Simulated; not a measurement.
# CsGa3: one candidate structure, part 3 of 3

Where does CsGa3 go from the start given, Cu3Pd type (P4/mmm, No. 123)?

DFT PBE, scalar-relativistic, plane waves, PAW.

## (4) Second relaxation, mesh chosen anew

The input, input.yaml:

```yaml
crystal:
  lattice:
    - [5.5812480312, 0.0, 0.0]
    - [0.0, 5.5812480312, 0.0]
    - [0.0, 0.0, 3.7624495371]
  atoms:
    - { symbol: Cs, position: [0.0, 0.0, 0.0] }
    - { symbol: Ga, position: [0.0, 0.5, 0.5] }
    - { symbol: Ga, position: [0.5, 0.0, 0.5] }
    - { symbol: Ga, position: [0.5, 0.5, 0.0] }
basis:
  ecutwfc: 420
kpoints:
  mp_grid: { grid: [8, 8, 12] }
hamiltonian:
  xc: pbe
scf:
  occupations: { method: gaussian, width: 0.1 }
output:
  forces: true
  stress: true
  eigenvalues: true
relax:
  adjacent_minimum: "off"
  f_tol: 0.01
  max_steps: 80
  cell: { stress_tol: 0.05 }
```

The run is started by

```
dft run input.yaml --threads 1 --pin off --max-ram 2560MiB --backend cpu --events-out ev --progress --plain --runs-dir out
```

What it wrote:

```text
Warning: RAYON_NUM_THREADS=1 ignored (pool sized by the plan → 1); use --threads N
Engine: dft, aarch64-unknown-linux-gnu
Pseudopotentials: kind: paw
Pseudopotential: Cs, paw, valence charge 9, recommended cutoff 420 eV (normal), Cs.paw
Pseudopotential: Ga, paw, valence charge 13, recommended cutoff 420 eV (normal), Ga.paw
Functional definition: PBE
  parameter kappa = 0.804
  parameter beta = 0.06672455060314922
  exchange = pbe_x(kappa = kappa, mu = beta*pi^2/3)
  correlation = pbe_c(beta = beta)
Crystal: 4 atoms, lattice volume = 117.202 Å³
Basis set: ecut = 420 eV, 2265 PW (Γ), exchange–correlation on 80×80×54 points (8 copies of the dense FFT grid, shifted against one another)
Bands: 29, of which v1, the nominal top of the filled ones, is band 24 counted from 1 (23 counted from 0)
Symmetry: 16 space group operations
Space group: P4/mmm (ITA 123), of the structure as read, at distance tolerance 4.9e-5 Å
k-points: 105 of 768
Non-local potential: Cs, projectors of the file, l = 0: 3, l = 1: 2, l = 2: 2, l = 3: 2
Non-local potential: Ga, projectors of the file, l = 0: 2, l = 1: 2, l = 2: 3, l = 3: 1
PAW form: soft (Blöchl's): semilocal exchange-correlation on the pseudo side does not see the compensation charge
PAW one-centre angular grid: Cs, 194 points (default); XC on 64 Gauss nodes
PAW one-centre angular grid: Ga, 590 points (default); XC on 64 Gauss nodes
Initial density: superposition of atomic densities (neutral atoms: chi_scale 0, normalization atom), corrected by the library's trained network
Initial wavefunctions: pseudopotential atomic-orbital guess
Functional: x = pbe(κ = 0.804, μ = 0.2195149727645171), c = pbe(β = 0.06672455060314922)
SCF iter   1: F=—  HF=-17018.143318 eV  |F-HF|=—  |Δ(HF+E_count)|=         —  Δρ=1.87e-3  dr2=6.85e-3  ethr=1.77e-3  ⟨swp⟩=6.5  Hψ=12936  notcnv=0
preconditioner: auto → Kerker (q_TF=auto, 2.351 Å⁻¹)  [metal: Δε(μ)=0.015 eV  Ē_g=13.993 eV  σ=0.100 eV  W_gap=0.08  n_scr=30 (ndim 8)  ℏωp=23.8 eV  f_vac=0.000  D(μ)=3.55/eV (n_scr^D=30)]
SCF iter   2: F=—  HF=-17018.142426 eV  |F-HF|=—  |Δ(HF+E_count)|=   8.91e-4  Δρ=1.22e-3  dr2=2.33e-3  ethr=1.43e-5  ⟨swp⟩=2.0  Hψ=6175  notcnv=0
SCF iter   3: F=—  HF=-17018.143049 eV  |F-HF|=—  |Δ(HF+E_count)|=   6.22e-4  Δρ=7.97e-4  dr2=6.89e-4  ethr=4.86e-6  ⟨swp⟩=2.0  Hψ=5355  notcnv=0
SCF iter   4: F=—  HF=-17018.142525 eV  |F-HF|=—  |Δ(HF+E_count)|=   5.24e-4  Δρ=2.62e-4  dr2=1.06e-4  ethr=1.44e-6  ⟨swp⟩=2.0  Hψ=5281  notcnv=0
SCF iter   5: F=—  HF=-17018.142499 eV  |F-HF|=—  |Δ(HF+E_count)|=   2.58e-5  Δρ=8.28e-5  dr2=1.10e-5  ethr=2.21e-7  ⟨swp⟩=2.0  Hψ=5398  notcnv=0
SCF iter   6: F=—  HF=-17018.142491 eV  |F-HF|=—  |Δ(HF+E_count)|=   7.64e-6  Δρ=4.34e-5  dr2=2.96e-6  ethr=2.29e-8  ⟨swp⟩=2.0  Hψ=4391  notcnv=0
SCF iter   7: F=—  HF=-17018.142489 eV  |F-HF|=—  |Δ(HF+E_count)|=   1.76e-6  Δρ=1.39e-5  dr2=5.85e-7  ethr=6.17e-9  ⟨swp⟩=2.1  Hψ=4786  notcnv=0
SCF iter   8: F=-17018.142489 eV  HF=-17018.142489 eV  |F-HF|=7.26e-8  |Δ(HF+E_count)|=   5.09e-8  Δρ=6.16e-6  dr2=7.68e-8  ethr=2.08e-10  ⟨swp⟩=5.2  Hψ=14773  notcnv=0
the search or the solves at the SCF's close seem to have found levels that the self-consistency loop had missed (the run counts 1). By its estimate they hold under 1e-12 electrons; where the run keeps them, the occupations were computed again with them
SCF 1 converged in 8 iterations: F = -17018.142489 eV  dr2 = 7.68e-8
relax step   1: F+E_penalty+E_count = -17018.14248924 eV  Δ(F+E_penalty+E_count) = +0.000e0 eV  max|allowed force component| = 1.136e-28 eV/Å  Δτ_max = 0.0000 Å  P = +0.100 GPa  Ω = 117.202 Å³  (8 SCF iters, dr2 threshold 1.00e-7 eV, accepted)
Crystal: 4 atoms, lattice volume = 117.501 Å³
Basis set: ecut = 420 eV, 2281 PW (Γ), exchange–correlation on 80×80×54 points (8 copies of the dense FFT grid, shifted against one another)
Initial density: handed on by an earlier stage of this run
Initial wavefunctions: those handed on with the density
iter 1 solved again at ethr=6.04e-8 eV; its pass at ethr=3.10e-3 eV (dr2=2.90e-5 eV) is discarded
SCF iter   1: F=—  HF=-17018.142757 eV  |F-HF|=—  |Δ(HF+E_count)|=         —  Δρ=8.85e-5  dr2=2.95e-5  ethr=6.04e-8  ⟨swp⟩=2.3  Hψ=15069  notcnv=0
preconditioner: auto → Kerker (q_TF=auto, 2.350 Å⁻¹)  [metal: Δε(μ)=0.004 eV  Ē_g=13.987 eV  σ=0.100 eV  W_gap=0.02  n_scr=30 (ndim 8)  ℏωp=23.7 eV  f_vac=0.000  D(μ)=3.54/eV (n_scr^D=30)]
SCF iter   2: F=—  HF=-17018.142740 eV  |F-HF|=—  |Δ(HF+E_count)|=   1.76e-5  Δρ=5.38e-5  dr2=1.15e-5  ethr=6.04e-8  ⟨swp⟩=1.7  Hψ=4626  notcnv=0
SCF iter   3: F=—  HF=-17018.142738 eV  |F-HF|=—  |Δ(HF+E_count)|=   1.99e-6  Δρ=3.25e-5  dr2=1.91e-6  ethr=2.39e-8  ⟨swp⟩=2.6  Hψ=5527  notcnv=0
SCF iter   4: F=—  HF=-17018.142737 eV  |F-HF|=—  |Δ(HF+E_count)|=   1.10e-6  Δρ=9.63e-6  dr2=1.72e-7  ethr=3.98e-9  ⟨swp⟩=2.0  Hψ=5457  notcnv=0
SCF iter   5: F=-17018.142737 eV  HF=-17018.142737 eV  |F-HF|=1.02e-8  |Δ(HF+E_count)|=  6.73e-10  Δρ=3.11e-6  dr2=1.38e-8  ethr=1.94e-10  ⟨swp⟩=4.1  Hψ=11143  notcnv=0
SCF 2 converged in 5 iterations: F = -17018.142737 eV  dr2 = 1.38e-8
relax step   2: F+E_penalty+E_count = -17018.14273671 eV  Δ(F+E_penalty+E_count) = -2.475e-4 eV  max|allowed force component| = 1.006e-29 eV/Å  Δτ_max = 0.0000 Å  P = +0.056 GPa  Ω = 117.501 Å³  energy of the carried Pulay correction = -3.568e-5 eV  (5 SCF iters, dr2 threshold 9.32e-8 eV, accepted)
Crystal: 4 atoms, lattice volume = 118.283 Å³
Basis set: ecut = 420 eV, 2305 PW (Γ), exchange–correlation on 80×80×54 points (8 copies of the dense FFT grid, shifted against one another)
iter 1 solved again at ethr=5.44e-7 eV; its pass at ethr=3.10e-3 eV (dr2=2.61e-4 eV) is discarded
SCF iter   1: F=—  HF=-17018.143295 eV  |F-HF|=—  |Δ(HF+E_count)|=         —  Δρ=2.81e-4  dr2=3.02e-4  ethr=5.44e-7  ⟨swp⟩=2.2  Hψ=17242  notcnv=0
preconditioner: auto → Kerker (q_TF=auto, 2.348 Å⁻¹)  [metal: Δε(μ)=0.032 eV  Ē_g=13.976 eV  σ=0.100 eV  W_gap=0.18  n_scr=30 (ndim 8)  ℏωp=23.7 eV  f_vac=0.000  D(μ)=3.43/eV (n_scr^D=22)]
SCF iter   2: F=—  HF=-17018.143249 eV  |F-HF|=—  |Δ(HF+E_count)|=   4.62e-5  Δρ=1.76e-4  dr2=1.27e-4  ethr=5.44e-7  ⟨swp⟩=1.0  Hψ=3045  notcnv=0
SCF iter   3: F=—  HF=-17018.143226 eV  |F-HF|=—  |Δ(HF+E_count)|=   2.35e-5  Δρ=8.60e-5  dr2=1.01e-5  ethr=2.64e-7  ⟨swp⟩=2.0  Hψ=4449  notcnv=0
SCF iter   4: F=—  HF=-17018.143207 eV  |F-HF|=—  |Δ(HF+E_count)|=   1.89e-5  Δρ=3.30e-5  dr2=1.76e-6  ethr=2.10e-8  ⟨swp⟩=2.0  Hψ=5453  notcnv=0
SCF iter   5: F=—  HF=-17018.143207 eV  |F-HF|=—  |Δ(HF+E_count)|=   1.48e-7  Δρ=1.36e-5  dr2=2.65e-7  ethr=3.67e-9  ⟨swp⟩=2.0  Hψ=5408  notcnv=0
SCF iter   6: F=-17018.143207 eV  HF=-17018.143207 eV  |F-HF|=3.82e-8  |Δ(HF+E_count)|=   1.03e-7  Δρ=4.08e-6  dr2=4.96e-8  ethr=1.11e-10  ⟨swp⟩=4.9  Hψ=11789  notcnv=0
SCF 3 converged in 6 iterations: F = -17018.143207 eV  dr2 = 4.96e-8
relax step   3: F+E_penalty+E_count = -17018.14320661 eV  Δ(F+E_penalty+E_count) = -4.699e-4 eV  max|allowed force component| = 1.755e-29 eV/Å  Δτ_max = 0.0000 Å  P = -0.052 GPa  Ω = 118.283 Å³  energy of the carried Pulay correction = -1.282e-4 eV  (6 SCF iters, dr2 threshold 5.32e-8 eV, accepted)
Crystal: 4 atoms, lattice volume = 117.969 Å³
Basis set: ecut = 420 eV, 2321 PW (Γ), exchange–correlation on 80×80×54 points (8 copies of the dense FFT grid, shifted against one another)
iter 1 solved again at ethr=1.61e-7 eV; its pass at ethr=3.10e-3 eV (dr2=7.73e-5 eV) is discarded
SCF iter   1: F=—  HF=-17018.143602 eV  |F-HF|=—  |Δ(HF+E_count)|=         —  Δρ=1.91e-4  dr2=8.62e-5  ethr=1.61e-7  ⟨swp⟩=2.9  Hψ=17990  notcnv=0
preconditioner: auto → Kerker (q_TF=auto, 2.349 Å⁻¹)  [metal: Δε(μ)=0.029 eV  Ē_g=13.970 eV  σ=0.100 eV  W_gap=0.16  n_scr=30 (ndim 8)  ℏωp=23.7 eV  f_vac=0.000  D(μ)=3.29/eV (n_scr^D=18)]
SCF iter   2: F=—  HF=-17018.143576 eV  |F-HF|=—  |Δ(HF+E_count)|=   2.56e-5  Δρ=1.22e-4  dr2=3.94e-5  ethr=1.61e-7  ⟨swp⟩=1.0  Hψ=3045  notcnv=0
SCF iter   3: F=—  HF=-17018.143569 eV  |F-HF|=—  |Δ(HF+E_count)|=   6.99e-6  Δρ=4.31e-5  dr2=2.09e-6  ethr=8.22e-8  ⟨swp⟩=2.1  Hψ=5603  notcnv=0
SCF iter   4: F=—  HF=-17018.143566 eV  |F-HF|=—  |Δ(HF+E_count)|=   2.89e-6  Δρ=2.18e-5  dr2=5.97e-7  ethr=4.35e-9  ⟨swp⟩=2.0  Hψ=5414  notcnv=0
SCF iter   5: F=—  HF=-17018.143566 eV  |F-HF|=—  |Δ(HF+E_count)|=   1.71e-7  Δρ=4.20e-6  dr2=5.23e-8  ethr=1.24e-9  ⟨swp⟩=2.0  Hψ=3738  notcnv=0
SCF iter   6: F=-17018.143566 eV  HF=-17018.143566 eV  |F-HF|=7.28e-11  |Δ(HF+E_count)|=   3.05e-9  Δρ=1.40e-6  dr2=2.75e-9  ethr=3.51e-11  ⟨swp⟩=4.2  Hψ=11160  notcnv=0
SCF 4 converged in 6 iterations: F = -17018.143566 eV  dr2 = 2.75e-9
relax step   4: F+E_penalty+E_count = -17018.14356622 eV  Δ(F+E_penalty+E_count) = -3.596e-4 eV  max|allowed force component| = 1.423e-28 eV/Å  Δτ_max = 0.0000 Å  P = +0.001 GPa  Ω = 117.969 Å³  energy of the carried Pulay correction = -9.023e-5 eV  (6 SCF iters, dr2 threshold 1.68e-8 eV, accepted)
Initial wavefunctions: pseudopotential atomic-orbital guess (no wavefunctions were taken with the density)
iter 1 solved again at ethr=4.35e-7 eV; its pass at ethr=3.10e-3 eV (dr2=2.09e-4 eV) is discarded
SCF iter   1: F=—  HF=-17018.142006 eV  |F-HF|=—  |Δ(HF+E_count)|=         —  Δρ=3.57e-4  dr2=3.17e-6  ethr=4.35e-7  ⟨swp⟩=3.0  Hψ=20913  notcnv=0
preconditioner: auto → Kerker (q_TF=auto, 2.349 Å⁻¹)  [metal: Δε(μ)=0.027 eV  Ē_g=13.972 eV  σ=0.100 eV  W_gap=0.15  n_scr=30 (ndim 8)  ℏωp=23.7 eV  f_vac=0.000  D(μ)=3.29/eV (n_scr^D=18)]
SCF iter   2: F=—  HF=-17018.143221 eV  |F-HF|=—  |Δ(HF+E_count)|=   1.22e-3  Δρ=1.81e-4  dr2=8.22e-7  ethr=6.61e-9  ⟨swp⟩=2.0  Hψ=4572  notcnv=0
SCF iter   3: F=—  HF=-17018.143636 eV  |F-HF|=—  |Δ(HF+E_count)|=   4.15e-4  Δρ=7.84e-6  dr2=2.16e-8  ethr=1.71e-9  ⟨swp⟩=3.0  Hψ=5664  notcnv=0
SCF iter   4: F=—  HF=-17018.143636 eV  |F-HF|=—  |Δ(HF+E_count)|=   2.87e-7  Δρ=7.33e-7  dr2=6.23e-10  ethr=4.49e-11  ⟨swp⟩=2.0  Hψ=5413  notcnv=0
SCF iter   5: F=—  HF=-17018.143636 eV  |F-HF|=—  |Δ(HF+E_count)|=   1.91e-9  Δρ=3.65e-7  dr2=2.24e-10  ethr=1.00e-12  ⟨swp⟩=5.7  Hψ=13421  notcnv=0
SCF iter   6: F=-17018.143636 eV  HF=-17018.143636 eV  |F-HF|=0.00e0  |Δ(HF+E_count)|=  1.89e-10  Δρ=8.40e-8  dr2=8.00e-12  ethr=1.00e-12  ⟨swp⟩=3.0  Hψ=13074  notcnv=0
SCF 5 converged in 6 iterations: F = -17018.143636 eV  dr2 = 8.00e-12
relax step   5: F+E_penalty+E_count = -17018.14363588 eV  Δ(F+E_penalty+E_count) = -6.966e-5 eV  max|allowed force component| = 1.157e-28 eV/Å  Δτ_max = 0.0000 Å  P = +0.001 GPa  Ω = 117.969 Å³  stress off target by 2.11e-3 GPa  SCF on the basis re-selected at this cell (its energy is not comparable with the rows above)  (6 SCF iters)
basis re-selected at this cell: Δ(F+E_penalty+E_count) = -6.966e-5 eV, ΔP = -0.001 GPa vs the last step (what re-selecting the basis moved, of the pressure what is left beyond the Pulay correction that the steps carried, after the strain that the cell walked since its last selection, with what the two solves' SCF thresholds leave and, on support functions, any second-order correction that the steps lacked; it is no measure of the basis error at this ecutwfc). This SCF's stress stands 2.11e-3 GPa from its target on what of the cell is left free (relax.cell.stress_tol is 5.00e-2 GPa) and its largest allowed force component is 1.16e-28 eV/Å (relax.f_tol is 1.00e-2 eV/Å): within both
SCF converged after 6 iterations
Free energy (F): -17018.143636 eV
Harris-Foulkes:  -17018.143636 eV  (|F-HF|=0.00e0)
Internal energy: -17018.127168 eV  (E = F + TS)
E sigma→0 (E₀):  -17018.135402 eV
Entropy (-TS):   -0.016468 eV (-4.117 meV/atom)
Fermi energy:    6.957259 eV
--- Per-component energies (eV) ---
  E_band       = -247.968960
  E_kinetic    = 483.296855
  E_local      = -6466.389670  (includes V_loc(G=0)·N_el)
  E_nonlocal   = 1292.915579
  E_hartree    = 2984.540485
  E_xc         = -380.882846
  E_vxc        = -298.286589  (∫ρ·V_xc dr)
  E_paw        = -11018.000260  (= ΣΔE_a)
  E_vpaw       = -1228.585908  (= ΣTr[D̂ρ^β])
  E_aug_tail   = -0.000350  (compensation charges beyond the density's cutoff)
  E_ewald      = -3913.606961
  E_smearing   = -0.016468  (= −TS)
  E_closure    = 0.000000  (closes the sum)
  Σ components = -17018.143636   (vs F -17018.143636, Δ=0.00e0)
--- Forces (eV/Å), atoms counted from 1 ---
  atom   1  Cs     0.00000000     0.00000000     0.00000000
  atom   2  Ga    -0.00000000     0.00000000     0.00000000
  atom   3  Ga    -0.00000000    -0.00000000     0.00000000
  atom   4  Ga    -0.00000000     0.00000000    -0.00000000
  max |Σ_I F_I| component: 4.02e-28 eV/Å
--- Stress (GPa, compression-positive) ---
        0.000035      -0.000000      -0.000000
       -0.000000       0.000035      -0.000000
       -0.000000      -0.000000       0.002111
  P = ⅓ Tr σ = 0.0007 GPa (0.007 kbar)
--- Band table (eV; the first three rows and the last of 105) ---
  k-point 0: bands = ["-15.3734", "-8.0737", "-8.0637", "-8.0540", "-8.0540", "-8.0416", "-8.0013", "-7.9946", "-7.9856", "-7.9856", "-7.9791", "-7.8077", "-7.7812", "-7.7809", "-7.7779", "-7.7779", "-2.4799", "-2.4799", "-1.6797", "-0.8303", "1.7040", "3.9385", "5.8367", "5.8367", "9.2096", "9.2103", "9.6393", "9.6393", "9.9133"]
  k-point 1: bands = ["-15.3621", "-8.0735", "-8.0625", "-8.0554", "-8.0554", "-8.0412", "-8.0012", "-7.9934", "-7.9856", "-7.9856", "-7.9779", "-7.8062", "-7.7814", "-7.7811", "-7.7795", "-7.7795", "-2.4558", "-2.4558", "-1.8730", "-0.6881", "1.7604", "3.9593", "5.8793", "5.8793", "8.6484", "9.3895", "9.3895", "9.5617", "9.9730"]
  k-point 2: bands = ["-15.3310", "-8.0733", "-8.0594", "-8.0593", "-8.0593", "-8.0403", "-8.0011", "-7.9900", "-7.9855", "-7.9855", "-7.9744", "-7.8023", "-7.7840", "-7.7840", "-7.7817", "-7.7815", "-2.3888", "-2.3888", "-2.2789", "-0.3851", "1.9262", "3.9490", "5.9908", "5.9908", "7.8534", "8.8629", "8.8629", "9.3393", "10.1505"]
  k-point 104: bands = ["-15.1949", "-8.0604", "-8.0604", "-8.0595", "-8.0578", "-8.0222", "-8.0222", "-7.9956", "-7.9945", "-7.9684", "-7.9684", "-7.7933", "-7.7933", "-7.7843", "-7.7813", "-7.7637", "-3.2826", "-2.2888", "-2.2888", "1.8010", "1.8010", "2.3450", "4.6884", "6.2180", "6.2180", "8.2697", "10.4631", "11.1128", "11.4477"]
--- Relaxed structure (4 steps of the walk, 4 accepted, 1 SCFs on fresh bases) ---
  F+E_penalty+E_count = -17018.14363588 eV   max|allowed force component| = 1.157e-28 eV/Å   (the final SCF, on the basis selected at the relaxed cell)
  cell:  # Å, volume = 117.9688 Å³
    - [5.5507123997533, 1.1668803015337452e-34, 0.0]
    - [1.1668803015337452e-34, 5.5507123997533, 0.0]
    - [0.0, 0.0, 3.828860785052259]
  atoms:
    - { symbol: Cs, position: [4.3807912424645694e-36, 1.3816341610849796e-36, 0.0] }
    - { symbol: Ga, position: [-4.245997665773353e-36, 0.5, 0.5000000000000001] }
    - { symbol: Ga, position: [0.5, 3.0328554755523902e-37, 0.5000000000000001] }
    - { symbol: Ga, position: [0.5, 0.5, 0.0] }
```

It took 2.4 min on 1 thread of Arm Neoverse V1, shared host; peak memory 0.57 GiB.

Step by step:

```csv
step,E - E(step 1) (eV/cell),largest force component (eV/Å),pressure (GPa),volume (Å³)
1,0.0000,0.0000,0.10,117.20
2,-0.0002,0.0000,0.06,117.50
3,-0.0007,0.0000,-0.05,118.28
4,-0.0011,0.0000,0.00,117.97
5,-0.0011,0.0000,0.00,117.97
```

Step 1 is the start. Step 5 repeats the geometry before it on a plane-wave basis chosen anew for that cell, so its energy need not be comparable with the rows above.

|  | before | after | change |
| --- | --- | --- | --- |
| a (Å) | 5.581 | 5.551 | -0.5 % |
| b (Å) | 5.581 | 5.551 | -0.5 % |
| c (Å) | 3.762 | 3.829 | +1.8 % |
| volume (Å³/atom) | 29.30 | 29.49 | +0.7 % |
| shortest distance (Å) | 3.365 | 3.372 | +0.2 % |
| space group (0.01 Å) | P4/mmm | P4/mmm | same |

The run keeps the 16 symmetry operations of the start, so it could not have lowered the symmetry.

## (5) Results

The summary covers parts 1 to 3. Changes of volume or cell count from the first structure of part 1.

Formation energies count from the elements, computed with the same settings in runs not shown here.

```
                          quantity                                                                      value
                              cell  a = 5.551 Å, b = 5.551 Å, c = 3.829 Å, α = 90.00°, β = 90.00°, γ = 90.00°
                       space group                                                           P4/mmm (No. 123)
                            volume                                                              29.49 Å³/atom
                   gap on the mesh                                                               none (metal)
formation energy from the elements                                                             +0.422 eV/atom
```

**Reading.** The space group stayed P4/mmm, and from the first guess the volume went from 26.38 to 29.49 Å³/atom. The formation energy of +0.42 eV/atom is positive, so the elements lie lower than this structure; another structure of the compound can lie lower.
